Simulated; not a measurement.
# K3Ru2: one candidate of a structure search

The task: take a trial cell of K3Ru2 to zero force and stress.

Computed with an electronic-structure code (DFT PBE, scalar-relativistic, plane waves, PAW, unless a step's input says otherwise).

## Step 1: The starting structure

The structure is trigonal, space group P3m1 (No. 156). The conventional cell has a = 4.150 Å, b = 4.150 Å, c = 15.586 Å, α = 90.00°, β = 90.00°, γ = 120.00°. K (site symmetry 3m) is surrounded by 3 Ru at 3.65 Å and 6 K at 4.15 Å. Around K (site symmetry 3m) lie 6 K at 4.15 Å. Ru (site symmetry 3m) has 3 Ru at 3.31 Å and 3 K at 3.65 Å in its first shell of neighbours.

As a file:

```xyz
5
Lattice="4.1496 0.0000 0.0000 -2.0748 3.5937 0.0000 0.0000 0.0000 15.5857" Properties=species:S:1:pos:R:3 pbc="T T T"
K     0.0000    0.0000    0.0000
K     2.0748    1.1979    7.7897
K     0.0000    2.3958   11.6877
Ru    0.0000    2.3958    2.7537
Ru    0.0000    0.0000    5.0360
```

Recipe of the guess: close-packed layers stacked ABACB|A (P3m1, No. 156). Lengths come from tabulated atomic sizes and are only a guess.

## Step 2: A first look at the guess

The input, input.yaml:

```yaml
crystal:
  lattice:
    - [4.14960176, 0.0, 0.0]
    - [-2.07480088, 3.59366054, 0.0]
    - [0.0, 0.0, 15.58573054]
  atoms:
    - { symbol: K, position: [0.0, 0.0, 0.0] }
    - { symbol: K, position: [0.66666667, 0.33333333, 0.49979828] }
    - { symbol: K, position: [0.33333333, 0.66666667, 0.74989914] }
    - { symbol: Ru, position: [0.33333333, 0.66666667, 0.17668214] }
    - { symbol: Ru, position: [0.0, 0.0, 0.32311614] }
basis:
  ecutwfc: 420
kpoints:
  mp_grid: { grid: [6, 6, 1] }
hamiltonian:
  xc: pbe
scf:
  occupations: { method: gaussian, width: 0.1 }
  lower_state_search: "off"
output:
  forces: true
  stress: true
  eigenvalues: true
```

Run with:

```sh
dft run input.yaml --threads 1 --pin off --max-ram 2560MiB --backend cpu --events-out ev --progress --plain --runs-dir out
```

What it wrote, shortened:

```text
[...]
SCF converged after 12 iterations
Free energy (F): -16361.300734 eV
[...]
E sigma→0 (E₀):  -16361.246034 eV
Entropy (-TS):   -0.109399 eV (-21.880 meV/atom)
Fermi energy:    3.934695 eV
[...]
--- Forces (eV/Å), atoms counted from 1 ---
  atom   1  K      0.00000000     0.00000000     0.50869998
  atom   2  K      0.00000000     0.00000000    -0.50067051
  atom   3  K      0.00000000    -0.00000000    -0.00231931
  atom   4  Ru     0.00000000    -0.00000000     2.40870295
  atom   5  Ru     0.00000000     0.00000000    -2.41451338
[...]
--- Stress (GPa, compression-positive) ---
       -4.467756      -0.000000      -0.000000
       -0.000000      -4.467756       0.000000
       -0.000000       0.000000      -5.765552
  P = ⅓ Tr σ = -4.9004 GPa (-49.004 kbar)
--- Band table (eV; the first three rows and the last of 7) ---
[...]
```

Wall time 9.2 s (1 thread of Arm Neoverse N1, shared host); peak memory 0.38 GiB.

The probe gives pressure -4.9 GPa, largest force 2.41 eV/Å, gap on this mesh none (metal). A guess like this is first relaxed loosely on the coarse mesh.

(Part 1 of 4 ends here.)
